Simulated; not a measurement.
# In2O3: properties of a relaxed candidate

This session takes a relaxed cell of In2O3 and sets out to see whether it has a gap, which orbitals make up the states near it and how charge is shared and get the carriers' masses.

Computed with an electronic-structure code (DFT PBE, scalar-relativistic, plane waves, PAW, unless a step's input says otherwise).

1 further run of the same task is left out (set aside as unsound or not needed).

## Step 1: The starting structure

The structure is trigonal, space group R3m (No. 160). Conventional cell: a = 3.549 Å, b = 3.549 Å, c = 19.176 Å, α = 90.00°, β = 90.00°, γ = 120.00°. In (site symmetry 3m) has 5 O at 2.06 to 2.23 Å as nearest neighbours. In (site symmetry 3m) has 6 O at 2.25 to 2.31 Å as nearest neighbours. O (site symmetry 3m) is surrounded by 3 In at 2.06 Å. O (site symmetry 3m) is surrounded by 4 In at 2.23 to 2.25 Å. O (site symmetry 3m) has 4 In at 2.17 to 2.31 Å as nearest neighbours.

Coordinates:

```cif
data_structure
_symmetry_space_group_name_H-M 'R3m:H'
_symmetry_Int_Tables_number 160
_cell_length_a 3.5489
_cell_length_b 3.5489
_cell_length_c 19.1761
_cell_angle_alpha 90.000
_cell_angle_beta 90.000
_cell_angle_gamma 120.000
_cell_volume 209.16
loop_
_atom_site_label
_atom_site_type_symbol
_atom_site_symmetry_multiplicity
_atom_site_Wyckoff_symbol
_atom_site_fract_x
_atom_site_fract_y
_atom_site_fract_z
_atom_site_occupancy
In1 In 3 a 0.33333 0.66667 0.29826 1
In2 In 3 a 0.00000 0.00000 0.12942 1
O1 O 3 a 0.66667 0.33333 0.30670 1
O2 O 3 a 0.66667 0.33333 0.08109 1
O3 O 3 a 0.33333 0.66667 0.18526 1
```

The cell was relaxed beforehand at this level, from a generated guess; it needn't be the stable form of this composition. At a tolerance of 0.02 Å it has space group R3m (No. 160); it has 13.94 Å³/atom, an uncorrected energy of -1.46 eV/atom over the elements.

## Step 2: Electronic structure at the relaxed geometry

input.yaml

```yaml
crystal:
  lattice:
    - [1.7744395034, 1.024473125, 6.3920355283]
    - [-1.7744395034, 1.024473125, 6.3920355283]
    - [0.0, -2.0489462499, 6.3920355283]
  atoms:
    - { symbol: In, position: [0.3684047669, 0.3684047669, 0.3684047669] }
    - { symbol: In, position: [0.8705750483, 0.8705750483, 0.8705750483] }
    - { symbol: O, position: [0.0266363239, 0.0266363239, 0.0266363239] }
    - { symbol: O, position: [0.2522413406, 0.2522413406, 0.2522413406] }
    - { symbol: O, position: [0.4814108104, 0.4814108104, 0.4814108104] }
basis:
  ecutwfc: 420
kpoints:
  mp_grid: { grid: [12, 12, 12] }
  band_path:
    path:
      - [[0.0, 0.0, 0.0], [-0.5, -0.5, -0.5], [-0.5, -0.1837917, -0.8162083]]
      - [[-0.1837917, 0.1837917, -0.5], [0.0, 0.0, -0.5], [0.0, 0.0, 0.0], [0.0, 0.34189585, -0.34189585]]
      - [[-0.34189585, 0.0, -0.65810415], [-0.5, 0.0, -0.5], [0.0, 0.0, 0.0]]
    npoints: 14
hamiltonian:
  xc: pbe
scf:
  occupations: { method: gaussian, width: 0.02 }
  n_extra_bands: 12
output:
  forces: true
  stress: true
  eigenvalues: true
  populations: true
  dos: { projected: true, de: 0.02, nscf_kmesh: { grid: [18, 18, 18] } }
  bader: true
  write_density: true
  write_potential: true
  elf: true
  volumetric_format: npy
```

Command:

```bash
dft run input.yaml --threads 1 --pin off --max-ram 2560MiB --backend cpu --events-out ev --progress --plain --runs-dir out
```

Standard output:

```text
Warning: RAYON_NUM_THREADS=1 ignored (pool sized by the plan → 1); use --threads N
basis.fft_grid_basis auto: the FFT boxes are laid along the combinations [[1, -1, 0], [0, 1, 0], [0, -1, 1]] of the cell's own vectors, 3.549, 6.712 and 3.549 Å long. The dense box has 24×45×24 points. Along the cell's own vectors, as sized, it would have 45×45×45, 3.52 times as many. Of the 6 symmetry operations that the crystal satisfies within crystal.symmetry.tolerance (time reversal apart; of a slab, those that keep its plane) the dense box along the cell's own vectors carries 6, and the one as laid loses 4 of those. basis.fft_grid_basis: typed keeps the cell's own vectors: state it where this run's energies or levels are differenced outside the engine with another run's, or held beside a run that keeps those vectors. Those combinations have planes normal to reciprocal vector 3, as the cell's own vectors have. Each planar average written beside output.write_density, output.write_potential has a row for each plane of the box: 24. The volumetric files lie along those combinations, not along the cell's own vectors: a cube or XSF file states them, and fields.json those of NumPy files.
scf.n_extra_bands = 12 over 22 filled bands (N_el = 44.0): the run solves 34 bands
Engine: dft, x86_64-unknown-linux-gnu
Pseudopotentials: kind: paw
Pseudopotential: In, paw, valence charge 13, recommended cutoff 420 eV (normal), In.paw
Pseudopotential: O, paw, valence charge 6, recommended cutoff 420 eV (normal), O.paw
Functional definition: PBE
  parameter kappa = 0.804
  parameter beta = 0.06672455060314922
  exchange = pbe_x(kappa = kappa, mu = beta*pi^2/3)
  correlation = pbe_c(beta = beta)
Crystal: 5 atoms, lattice volume = 69.719 Å³
Basis set: ecut = 420 eV, 1335 PW (Γ), FFT grids on a1−a2, a2, −a2+a3, exchange–correlation on 48×90×48 points (8 copies of the dense FFT grid, shifted against one another)
Bands: 34, of which v1, the nominal top of the filled ones, is band 22 counted from 1 (21 counted from 0)
Symmetry: 6 space group operations
Space group: R3m (ITA 160), of the structure as read, at distance tolerance 4.1e-5 Å
k-points: 189 of 1728 (time reversal used)
Non-local potential: In, projectors of the file, l = 0: 2, l = 1: 2, l = 2: 2, l = 3: 2
Non-local potential: O, projectors of the file, l = 0: 2, l = 1: 2, l = 2: 1
PAW form: soft (Blöchl's): semilocal exchange-correlation on the pseudo side does not see the compensation charge
PAW one-centre angular grid: In, 590 points (default); XC on 64 Gauss nodes
PAW one-centre angular grid: O, 110 points (default); XC on 64 Gauss nodes
Initial density: superposition of atomic densities (neutral atoms: chi_scale 0, normalization atom), corrected by the library's trained network
Initial wavefunctions: pseudopotential atomic-orbital guess
Functional: x = pbe(κ = 0.804, μ = 0.2195149727645171), c = pbe(β = 0.06672455060314922)
SCF iter   1: F=—  HF=-12897.909769 eV  |F-HF|=—  |Δ(HF+E_count)|=         —  Δρ=2.03e-3  dr2=5.37e-3  ethr=1.77e-3  ⟨swp⟩=6.1  Hψ=28224  notcnv=0  defer=151
preconditioner: auto → Resta (q_TF=auto, 2.527 Å⁻¹)  ε∞=3.3  [insulator: Δε(μ)=0.446 eV  Ē_g=19.305 eV  σ=0.020 eV  W_gap=1.00  n_scr=22 (ndim 8)  ℏωp=29.5 eV  f_vac=0.042  D(μ)=0.00/eV (n_scr^D=0)  ε∞_Penn≈3.3]
SCF iter   2: F=—  HF=-12897.909234 eV  |F-HF|=—  |Δ(HF+E_count)|=   5.35e-4  Δρ=9.66e-4  dr2=8.45e-4  ethr=1.22e-5  ⟨swp⟩=2.1  Hψ=10979  notcnv=0  defer=1041
SCF iter   3: F=—  HF=-12897.909272 eV  |F-HF|=—  |Δ(HF+E_count)|=   3.77e-5  Δρ=4.40e-4  dr2=2.32e-4  ethr=1.92e-6  ⟨swp⟩=2.0  Hψ=7420  notcnv=0  defer=1041
SCF iter   4: F=—  HF=-12897.909289 eV  |F-HF|=—  |Δ(HF+E_count)|=   1.76e-5  Δρ=1.77e-4  dr2=1.59e-5  ethr=5.27e-7  ⟨swp⟩=2.0  Hψ=6864  notcnv=0  defer=1041
SCF iter   5: F=—  HF=-12897.909274 eV  |F-HF|=—  |Δ(HF+E_count)|=   1.49e-5  Δρ=7.34e-5  dr2=2.78e-6  ethr=3.62e-8  ⟨swp⟩=2.0  Hψ=9468  notcnv=0  defer=1041
SCF iter   6: F=—  HF=-12897.909277 eV  |F-HF|=—  |Δ(HF+E_count)|=   2.97e-6  Δρ=2.12e-5  dr2=3.39e-7  ethr=6.33e-9  ⟨swp⟩=2.0  Hψ=7485  notcnv=0  defer=1041
SCF iter   7: F=-12897.909278 eV  HF=-12897.909278 eV  |F-HF|=1.62e-8  |Δ(HF+E_count)|=   5.34e-7  Δρ=4.25e-6  dr2=1.72e-8  ethr=2.27e-10  ⟨swp⟩=13.3  Hψ=48694  notcnv=0
SCF 1 converged in 7 iterations: F = -12897.909278 eV  dr2 = 1.72e-8
NSCF: frozen V_eff on 101 k-points
NSCF: frozen V_eff on 580 k-points
SCF converged after 7 iterations
Free energy (F): -12897.909278 eV
Harris-Foulkes:  -12897.909278 eV  (|F-HF|=1.62e-8)
Internal energy: -12897.909278 eV  (E = F + TS)
E sigma→0 (E₀):  -12897.909278 eV
Fermi energy:    8.081485 eV
--- Per-component energies (eV) ---
  E_band       = -37.430157
  E_kinetic    = 1012.467555
  E_local      = -3127.977416  (includes V_loc(G=0)·N_el)
  E_nonlocal   = 886.306657
  E_hartree    = 1199.263686
  E_xc         = -647.711953
  E_vxc        = -476.272887  (∫ρ·V_xc dr)
  E_paw        = -8795.078208  (= ΣΔE_a)
  E_vpaw       = -730.490661  (= ΣTr[D̂ρ^β])
  E_aug_tail   = 0.007302  (compensation charges beyond the density's cutoff)
  E_ewald      = -3425.186901
  E_smearing   = -0.000000  (= −TS)
  E_closure    = 0.000000  (closes the sum)
  Σ components = -12897.909278   (vs F -12897.909278, Δ=0.00e0)
--- Forces (eV/Å), atoms counted from 1 ---
  atom   1  In     0.00000000     0.00000000     0.00276835
  atom   2  In     0.00000000    -0.00000000    -0.00326045
  atom   3  O      0.00000000    -0.00000000    -0.00041611
  atom   4  O      0.00000000    -0.00000000    -0.00219626
  atom   5  O      0.00000000     0.00000000     0.00311342
  max |Σ_I F_I| component: 8.95e-6 eV/Å
--- Stress (GPa, compression-positive) ---
       -0.010130       0.000000       0.000000
        0.000000      -0.010130       0.000000
        0.000000       0.000000       0.001885
  P = ⅓ Tr σ = -0.0061 GPa (-0.061 kbar)
--- Band table (eV; the first three rows and the last of 189) ---
  k-point 0: bands = ["-9.8533", "-9.1184", "-7.9984", "-4.9421", "-4.9421", "-4.6136", "-4.5775", "-4.5775", "-4.3587", "-4.3587", "-4.2925", "-4.2925", "-3.6835", "4.2628", "4.9706", "6.3111", "6.3111", "7.0394", "7.0394", "7.3017", "7.3017", "7.5383", "8.3189", "12.3536", "13.7741", "18.3869", "18.3869", "18.6778", "19.2065", "19.2065", "21.9658", "22.9619", "24.0257", "24.0257"]
  k-point 1: bands = ["-9.8291", "-9.0892", "-8.0348", "-4.9236", "-4.9170", "-4.6049", "-4.5653", "-4.5235", "-4.3635", "-4.3563", "-4.2956", "-4.2925", "-3.6810", "4.1505", "4.9624", "6.2152", "6.2755", "6.5102", "6.9009", "7.2234", "7.3750", "7.5319", "8.9217", "12.4364", "13.9297", "17.9767", "18.5223", "18.5308", "18.9011", "19.3343", "22.0652", "22.7394", "24.0969", "24.3033"]
  k-point 2: bands = ["-9.7646", "-9.0068", "-8.1296", "-4.8625", "-4.8474", "-4.5679", "-4.5357", "-4.4398", "-4.3763", "-4.3465", "-4.3031", "-4.2444", "-3.6772", "3.8122", "4.9392", "5.6101", "5.9678", "6.3056", "6.6194", "7.0646", "7.4748", "7.5139", "9.9043", "12.6431", "14.3295", "17.1812", "17.8675", "18.7946", "18.8928", "19.6708", "21.2076", "23.0188", "24.1616", "24.2137"]
  k-point 188: bands = ["-9.8161", "-9.0215", "-8.2365", "-4.9405", "-4.9405", "-4.5579", "-4.5579", "-4.4973", "-4.3565", "-4.3565", "-4.3181", "-4.3181", "-3.6317", "4.0698", "5.6191", "6.0310", "6.3844", "6.3844", "6.9423", "6.9423", "7.3230", "7.3230", "10.6408", "10.8016", "13.6984", "18.2982", "18.4149", "18.4149", "19.3609", "19.3609", "23.0492", "23.0492", "23.2564", "24.3334"]
--- Löwdin populations: 5 sites ---
  site symbol       q [e]
     0     In     11.8401
     1     In     11.8608
     2      O      6.7503
     3      O      6.7156
     4      O      6.7106
  spilling = 0.002785 (of n_electrons = 44.000000)
--- Bader charges: 5 sites ---
  site symbol  charge [e]  shift [e]
     0     In      1.8203     0.0035
     1     In      1.8118     0.0012
     2      O     -1.2321     0.0033
     3      O     -1.1988     0.0004
     4      O     -1.2012     0.0006
  estimated error of the sums over rays = 3.6e-4 e
```

It took 1.7 min on 1 thread of Intel Xeon 6975P-C (Granite Rapids), shared host; peak memory 0.96 GiB.

Per atom:

```tsv
atom	Löwdin electrons	Bader charge (e)	Bader volume (Å³)
In1	11.84	+1.82	13.7
In2	11.86	+1.81	13.7
O3	6.75	-1.23	14.0
O4	6.72	-1.20	13.8
O5	6.71	-1.20	14.5
```

From bands.tsv, the levels nearest the gap at the path's corners, in eV from the valence-band top:

```tsv
point	band 19	band 20	band 21	band 22	band 23	band 24	band 25
Γ	-0.81	-0.54	-0.54	-0.31	0.47	4.51	5.93
T	-0.90	-0.90	-0.52	-0.52	2.80	2.96	5.85
H2	-1.90	-1.05	-0.51	-0.02	5.69	6.90	7.25
H0	-1.90	-1.05	-0.51	-0.02	5.69	6.90	7.25
L	-1.69	-1.05	-0.33	-0.20	4.98	5.62	6.25
Γ	-0.81	-0.54	-0.54	-0.31	0.47	4.51	5.93
S0	-1.91	-1.00	-0.57	-0.03	5.71	6.95	7.26
S2	-1.91	-1.00	-0.57	-0.03	5.71	6.95	7.26
F	-1.65	-1.04	-0.25	-0.22	5.12	5.55	6.49
Γ	-0.81	-0.54	-0.54	-0.31	0.47	4.51	5.93
```

Highest filled and lowest empty level along the path:

```
distance (1/Å)  highest filled (eV)  lowest empty (eV)
          0.00                -0.31               0.47
          0.14                -0.54               0.95
          0.28                -0.53               1.71
          0.42                -0.52               2.49
          0.65                -0.45               2.91
          0.97                -0.20               3.71
          1.29                -0.05               4.98
          1.61                -0.02               5.69
          1.75                -0.08               5.69
          1.94                -0.17               5.44
          2.12                -0.22               5.10
          2.34                -0.21               4.95
          2.63                -0.25               3.88
          2.93                -0.33               2.20
          3.22                -0.31               0.62
          3.56                -0.32               1.58
          3.90                -0.35               3.70
          4.25                -0.20               5.44
          4.51                -0.03               5.71
          4.67                 0.00               5.56
          4.83                -0.07               5.32
          4.99                -0.18               5.15
          5.22                -0.25               4.99
          5.53                -0.29               3.69
          5.83                -0.40               1.86
          6.14                -0.31               0.47
```

Counts of states by energy window (eV from the valence-band top), total and by projection:

| from | to | total | In 5s | In 5p | O 2p |
| --- | --- | --- | --- | --- | --- |
| -5 | -4 | 1.86 | 0.54 | 0.08 | 1.14 |
| -4 | -3 | 2.06 | 0.24 | 0.28 | 1.44 |
| -3 | -2 | 3.85 | 0.09 | 0.57 | 3.02 |
| -2 | -1 | 3.71 | 0.03 | 0.34 | 3.21 |
| -1 | 0 | 5.48 | 0.02 | 0.12 | 5.16 |
| 0 | 1 | 0.01 | 0.00 | 0.00 | 0.00 |
| 1 | 2 | 0.08 | 0.03 | 0.01 | 0.02 |
| 2 | 3 | 0.23 | 0.07 | 0.04 | 0.07 |
| 3 | 4 | 0.48 | 0.14 | 0.10 | 0.16 |
| 4 | 5 | 1.18 | 0.44 | 0.21 | 0.37 |
| 5 | 6 | 1.71 | 0.71 | 0.34 | 0.48 |

A further 27 or so states lie below the table's range.

The maps below are laid out on this run's own conventional cell (a, b, c = 3.549, 3.549, 19.176 Å).

Density in a lattice plane of the grid's cell (edges 3.55 and 19.18 Å, at 0.000 of the third edge), which holds In and O.

Values in e/Å³, 12 rows by 6 columns:
```
0.84 0.35 0.20 0.27 0.20 0.35
2.08 0.67 0.20 0.22 0.20 0.67
0.02 0.04 0.09 0.14 0.09 0.04
0.02 0.05 0.17 0.32 0.17 0.05
0.03 0.05 0.20 0.38 0.20 0.05
4.98 1.26 0.20 0.15 0.20 1.26
0.79 0.34 0.09 0.06 0.09 0.34
2.58 0.77 0.17 0.18 0.17 0.77
7.43 1.92 0.20 0.11 0.20 1.92
0.04 0.06 0.20 0.38 0.20 0.06
0.21 0.13 0.09 0.11 0.09 0.13
3.05 0.82 0.17 0.16 0.17 0.82
```
Columns run along the first of these edges and rows up along the second, over one cell in 6 and 12 even steps from the bottom left corner. Atoms in the plane (fractional): In at (1.00, 0.37), In at (1.00, 0.87), O at (0.00, 0.03), O at (1.00, 0.25), O at (1.00, 0.48).

ELF in the same plane.

Ten even steps from '0' (0.01) to '9' (0.85):
```
001310
121412
021112
113531
000000
001110
000100
003430
101110
891129
981018
121212
021512
530003
392029
521112
003530
100100
991219
991119
```
Columns run along the first of these edges and rows up along the second, over one cell in 6 and 20 even steps from the bottom left corner. Atoms in the plane (fractional): In at (1.00, 0.37), In at (1.00, 0.87), O at (0.00, 0.03), O at (1.00, 0.25), O at (1.00, 0.48).

Both are smooth fields of the valence electrons: close to the nuclei they are not physical.

Outside the cores ELF peaks at 0.86 beside O, off the lines to its neighbours, 0.7 Å from O; 0.86 in the shell around O, 0.6 Å from O.

## Step 3: Seeking the band edges over the whole zone

input.yaml

```yaml
crystal:
  lattice:
    - [1.7744395034, 1.024473125, 6.3920355283]
    - [-1.7744395034, 1.024473125, 6.3920355283]
    - [0.0, -2.0489462499, 6.3920355283]
  atoms:
    - { symbol: In, position: [0.3684047669, 0.3684047669, 0.3684047669] }
    - { symbol: In, position: [0.8705750483, 0.8705750483, 0.8705750483] }
    - { symbol: O, position: [0.0266363239, 0.0266363239, 0.0266363239] }
    - { symbol: O, position: [0.2522413406, 0.2522413406, 0.2522413406] }
    - { symbol: O, position: [0.4814108104, 0.4814108104, 0.4814108104] }
basis:
  ecutwfc: 420
kpoints:
  mp_grid: { grid: [12, 12, 12] }
  band_path: { path: [VBM, CBM], npoints: 2 }
hamiltonian:
  xc: pbe
scf:
  occupations: { method: gaussian, width: 0.02 }
output:
  forces: false
  stress: false
  eigenvalues: true
checkpoint:
  read: start.run
  write: ck
  compress: false
  write_wavefunctions: false
  write_every: 100000
```

Command:

```bash
dft run input.yaml --threads 1 --pin off --max-ram 2560MiB --backend cpu --events-out ev --progress --plain --runs-dir out
```

Standard output:

```text
[... 49 lines left out ...]
SCF converged after 2 iterations
Free energy (F): -12897.909332 eV
Harris-Foulkes:  -12897.909332 eV  (|F-HF|=9.50e-9)
Internal energy: -12897.909332 eV  (E = F + TS)
E sigma→0 (E₀):  -12897.909332 eV
Fermi energy:    8.081470 eV
--- Per-component energies (eV) ---
  E_band       = -37.430484
  E_kinetic    = 1012.467462
  E_local      = -3127.978558  (includes V_loc(G=0)·N_el)
  E_nonlocal   = 886.307327
  E_hartree    = 1199.264570
  E_xc         = -647.711895
  E_vxc        = -476.272708  (∫ρ·V_xc dr)
  E_paw        = -8795.078640  (= ΣΔE_a)
  E_vpaw       = -730.491177  (= ΣTr[D̂ρ^β])
  E_aug_tail   = 0.007302  (compensation charges beyond the density's cutoff)
  E_ewald      = -3425.186901
  E_smearing   = -0.000000  (= −TS)
  E_closure    = 0.000000  (closes the sum)
  Σ components = -12897.909332   (vs F -12897.909332, Δ=0.00e0)
--- Band table (eV; the first three rows and the last of 189) ---
  k-point 0: bands = ["-9.8533", "-9.1184", "-7.9984", "-4.9421", "-4.9421", "-4.6136", "-4.5775", "-4.5775", "-4.3587", "-4.3587", "-4.2925", "-4.2925", "-3.6834", "4.2627", "4.9706", "6.3111", "6.3111", "7.0394", "7.0394", "7.3016", "7.3016", "7.5383", "8.3190", "12.3536", "13.7740", "18.3869", "18.3869"]
  k-point 1: bands = ["-9.8290", "-9.0892", "-8.0348", "-4.9236", "-4.9170", "-4.6049", "-4.5654", "-4.5235", "-4.3635", "-4.3563", "-4.2956", "-4.2925", "-3.6809", "4.1504", "4.9623", "6.2152", "6.2755", "6.5102", "6.9009", "7.2234", "7.3750", "7.5319", "8.9217", "12.4365", "13.9297", "17.9768", "18.5224"]
  k-point 2: bands = ["-9.7646", "-9.0069", "-8.1297", "-4.8625", "-4.8474", "-4.5679", "-4.5357", "-4.4398", "-4.3763", "-4.3465", "-4.3031", "-4.2444", "-3.6772", "3.8122", "4.9391", "5.6101", "5.9678", "6.3056", "6.6194", "7.0646", "7.4748", "7.5139", "9.9043", "12.6431", "14.3295", "17.1812", "17.8675"]
  k-point 188: bands = ["-9.8161", "-9.0215", "-8.2365", "-4.9405", "-4.9405", "-4.5579", "-4.5579", "-4.4973", "-4.3565", "-4.3565", "-4.3181", "-4.3181", "-3.6316", "4.0697", "5.6191", "6.0310", "6.3845", "6.3845", "6.9422", "6.9422", "7.3230", "7.3230", "10.6408", "10.8016", "13.6984", "18.2982", "18.4150"]
```

Run time: 18 s. Hardware: 1 thread of Intel Xeon 6975P-C (Granite Rapids), shared host; peak memory 0.52 GiB.

start.run is the saved state of the run that this one goes on from.

(Part 1 of 2 ends here.)
